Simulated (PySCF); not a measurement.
# [C3H4BF2]− (SMILES [BH3-]C#CC(F)F): HF/def2-SVP

What is the vertical singlet–triplet gap of [C3H4BF2]− at HF/def2-SVP? 

The results are computed with PySCF 2.14.0.

### 1 Starting point

[C3H4BF2]− has 10 atoms, charge -1, and is taken as a singlet. SMILES: `[BH3-]C#CC(F)F`. The shape is that of a GFN2-xTB optimisation.

Bond lengths: B1–C2 1.569 Å, C2–C3 1.211 Å, C3–C4 1.436 Å, C4–F5 1.388 Å, C4–F6 1.387 Å, B1–H7 1.218 Å, B1–H8 1.220 Å, B1–H9 1.217 Å, C4–H10 1.109 Å. Some angles: B1–C2–C3 177.9°, C2–C3–C4 178.9°, C3–C4–F5 113.9°, C3–C4–F6 113.9°, F5–C4–F6 103.3°, C2–B1–H7 108.2°, C2–B1–H8 108.2°, C2–B1–H9 109.2°, C3–C4–H10 113.6°, F5–C4–H10 105.5°.

### 2 The energy at HF/def2-SVP

job.py reads:

```python
# [BH3-]C#CC(F)F
from pyscf import gto

system = gto.M(
    atom='''
B       -1.099820      -1.514040       1.083550
C       -0.322580      -0.404170       0.292920
C        0.315950       0.438400      -0.298540
C        1.090560       1.418090      -1.008000
F        0.776970       2.729020      -0.678670
F        0.916670       1.383640      -2.383400
H       -1.264620      -2.466410       0.341640
H       -0.424220      -1.839480       2.045740
H       -2.172010      -1.068550       1.447880
H        2.183110       1.323500      -0.843120
''',
    charge=-1,
    spin=0,
    max_memory=1860,
    basis='def2-svp',
    verbose=4,
)

calc0 = system.RHF()
calc0.conv_tol = 1e-10
calc0.kernel()
if not calc0.converged:
    calc0 = calc0.newton().run(calc0.mo_coeff, calc0.mo_occ)

energy = calc0.e_tot
print(f'total energy: {energy:.8f} hartree')
```

The run is started by

```
$ OMP_NUM_THREADS=1 python job.py
```

Output:

```text
PySCF version 2.14.0

[INPUT] num. atoms = 10
[INPUT] num. electrons = 46
[INPUT] charge = -1
[INPUT] spin (= nelec alpha-beta = 2S) = 0
[INPUT] symmetry False subgroup None
[INPUT] Mole.unit = angstrom
[INPUT] Symbol           X                Y                Z      unit          X                Y                Z       unit  Magmom
[INPUT]  1 B     -1.099820000000  -1.514040000000   1.083550000000 AA   -2.078358586319  -2.861120941636   2.047612742272 Bohr   0.0
[INPUT]  2 C     -0.322580000000  -0.404170000000   0.292920000000 AA   -0.609587853262  -0.763770607765   0.553538576408 Bohr   0.0
[INPUT]  3 C      0.315950000000   0.438400000000  -0.298540000000 AA    0.597058969056   0.828455933009  -0.564158837228 Bohr   0.0
[INPUT]  4 C      1.090560000000   1.418090000000  -1.008000000000 AA    2.060859722406   2.679801719984  -1.904843933562 Bohr   0.0
[INPUT]  5 F      0.776970000000   2.729020000000  -0.678670000000 AA    1.468260507003   5.157100388461  -1.282500428959 Bohr   0.0
[INPUT]  6 F      0.916670000000   1.383640000000  -2.383400000000 AA    1.732255246605   2.614700654993  -4.503973245288 Bohr   0.0
[INPUT]  7 H     -1.264620000000  -2.466410000000   0.341640000000 AA   -2.389785451647  -4.660839410889   0.645606033196 Bohr   0.0
[INPUT]  8 H     -0.424220000000  -1.839480000000   2.045740000000 AA   -0.801659616563  -3.476113411615   3.865888322068 Bohr   0.0
[INPUT]  9 H     -2.172010000000  -1.068550000000   1.447880000000 AA   -4.104504039817  -2.019266850404   2.736096661235 Bohr   0.0
[INPUT] 10 H      2.183110000000   1.323500000000  -0.843120000000 AA    4.125479999799   2.501052525862  -1.593265890143 Bohr   0.0

nuclear repulsion = 199.520069353955
number of shells = 48
number of NR pGTOs = 172
number of NR cGTOs = 104
basis = def2-svp
ecp = {}

******** <class 'pyscf.scf.hf.RHF'> ********
method = RHF
initial guess = minao
damping factor = 0
level_shift factor = 0
DIIS = <class 'pyscf.scf.diis.CDIIS'>
diis_start_cycle = 1
diis_space = 8
diis_damp = 0
SCF conv_tol = 1e-10
SCF conv_tol_grad = None
SCF max_cycles = 50
direct_scf = True
direct_scf_tol = 1e-13
Set gradient conv threshold to 1e-05
Initial guess from minao.
init E= -339.830491215993
  HOMO = -0.272027794350417  LUMO = 0.0566308506235975  gap/eV = 8.94326
cycle= 1 E= -339.015644058008  delta_E= 0.815  |g|= 0.818  |ddm|= 3.47
  HOMO = -0.176922105509808  LUMO = 0.261520608004753  gap/eV = 11.93063
cycle= 2 E= -339.122969623925  delta_E= -0.107  |g|= 0.524  |ddm|= 1.09
  HOMO = -0.187724887434249  LUMO = 0.312103005095477  gap/eV = 13.60101
cycle= 3 E= -339.175305068038  delta_E= -0.0523  |g|= 0.0835  |ddm|= 0.438
  HOMO = -0.190248445672763  LUMO = 0.315176516591547  gap/eV = 13.75331
cycle= 4 E= -339.177447080843  delta_E= -0.00214  |g|= 0.0366  |ddm|= 0.136
  HOMO = -0.191329251730061  LUMO = 0.31618561192418  gap/eV = 13.81018
cycle= 5 E= -339.17782072654  delta_E= -0.000374  |g|= 0.00677  |ddm|= 0.0476
  HOMO = -0.191003433171705  LUMO = 0.315641984293458  gap/eV = 13.78652
cycle= 6 E= -339.177835919715  delta_E= -1.52e-05  |g|= 0.00196  |ddm|= 0.0147
  HOMO = -0.191040454367434  LUMO = 0.315688071690353  gap/eV = 13.78879
cycle= 7 E= -339.177838026459  delta_E= -2.11e-06  |g|= 0.000441  |ddm|= 0.00627
  HOMO = -0.191011338515858  LUMO = 0.315758016743319  gap/eV = 13.78990
cycle= 8 E= -339.177838129468  delta_E= -1.03e-07  |g|= 0.000123  |ddm|= 0.00129
  HOMO = -0.191020957810383  LUMO = 0.315762622500092  gap/eV = 13.79028
cycle= 9 E= -339.177838138052  delta_E= -8.58e-09  |g|= 3.39e-05  |ddm|= 0.000377
  HOMO = -0.191015897675385  LUMO = 0.315762442096418  gap/eV = 13.79014
cycle= 10 E= -339.177838138983  delta_E= -9.31e-10  |g|= 1.2e-05  |ddm|= 0.000118
  HOMO = -0.19101669242824  LUMO = 0.315761785545766  gap/eV = 13.79014
cycle= 11 E= -339.177838139159  delta_E= -1.76e-10  |g|= 5.15e-06  |ddm|= 4.83e-05
  HOMO = -0.191015892338126  LUMO = 0.315761729666948  gap/eV = 13.79012
cycle= 12 E= -339.177838139204  delta_E= -4.5e-11  |g|= 2.49e-06  |ddm|= 1.78e-05
  HOMO = -0.191016078489134  LUMO = 0.315761662514203  gap/eV = 13.79012
Extra cycle  E= -339.177838139211  delta_E= -6.48e-12  |g|= 1.63e-06  |ddm|= 4.64e-06
converged SCF energy = -339.177838139211
total energy: -339.17783814 hartree
```

Run time: 2.3 s. Hardware: 1 thread of Arm Neoverse V2, shared host; peak memory 0.23 GiB.

### 3 The triplet at the same level

run.py reads:

```python
from pyscf import gto, scf

molecule = gto.M(
    atom=[
    ('B', (-1.099820, -1.514040, 1.083550)),
    ('C', (-0.322580, -0.404170, 0.292920)),
    ('C', (0.315950, 0.438400, -0.298540)),
    ('C', (1.090560, 1.418090, -1.008000)),
    ('F', (0.776970, 2.729020, -0.678670)),
    ('F', (0.916670, 1.383640, -2.383400)),
    ('H', (-1.264620, -2.466410, 0.341640)),
    ('H', (-0.424220, -1.839480, 2.045740)),
    ('H', (-2.172010, -1.068550, 1.447880)),
    ('H', (2.183110, 1.323500, -0.843120)),
],
    max_memory=1860,
    charge=-1,
    basis='def2-svp',
    verbose=3,
    spin=2,
)

mf = scf.UHF(molecule)
mf.conv_tol = 1e-10
mf.kernel()
if not mf.converged:
    mf = mf.newton().run(mf.mo_coeff, mf.mo_occ)

etot = mf.e_tot
print(f'total energy: {etot:.8f} hartree')
```

The run is started by

```
$ OMP_NUM_THREADS=1 python run.py
```

Output:

```text
WARN: HOMO 0.0566308506235975 >= LUMO -0.272027794350417

converged SCF energy = -338.984053088231  <S^2> = 2.0219815  2S+1 = 3.0146187
total energy: -338.98405309 hartree
```

Wall time 6 s (1 thread of Arm Neoverse V2, shared host); peak memory 0.21 GiB.

### 4 Outcome

At HF/def2-SVP:

```
                                                      quantity          value
                                         singlet: total energy  -339.17784 Eh
                                          singlet: HOMO energy       -5.20 eV
                                          singlet: LUMO energy        8.59 eV
singlet: HOMO–LUMO gap (to an unbound level, set by the basis)       13.79 eV
                                         triplet: total energy  -338.98405 Eh
                   triplet: HOMO energy (highest over α and β)       -0.04 eV
                    triplet: LUMO energy (lowest over α and β)        4.51 eV
                                                 triplet: ⟨S²⟩          2.022
              vertical energy of the triplet above the singlet       5.273 eV
```

In words: At this shape the triplet lies 5.27 eV (122 kcal/mol) above the singlet. For an anion a state so high probably lies above electron detachment. Mulliken charges (triplet) run from -0.40 on F5 to +0.70 on C4; they depend strongly on the basis.
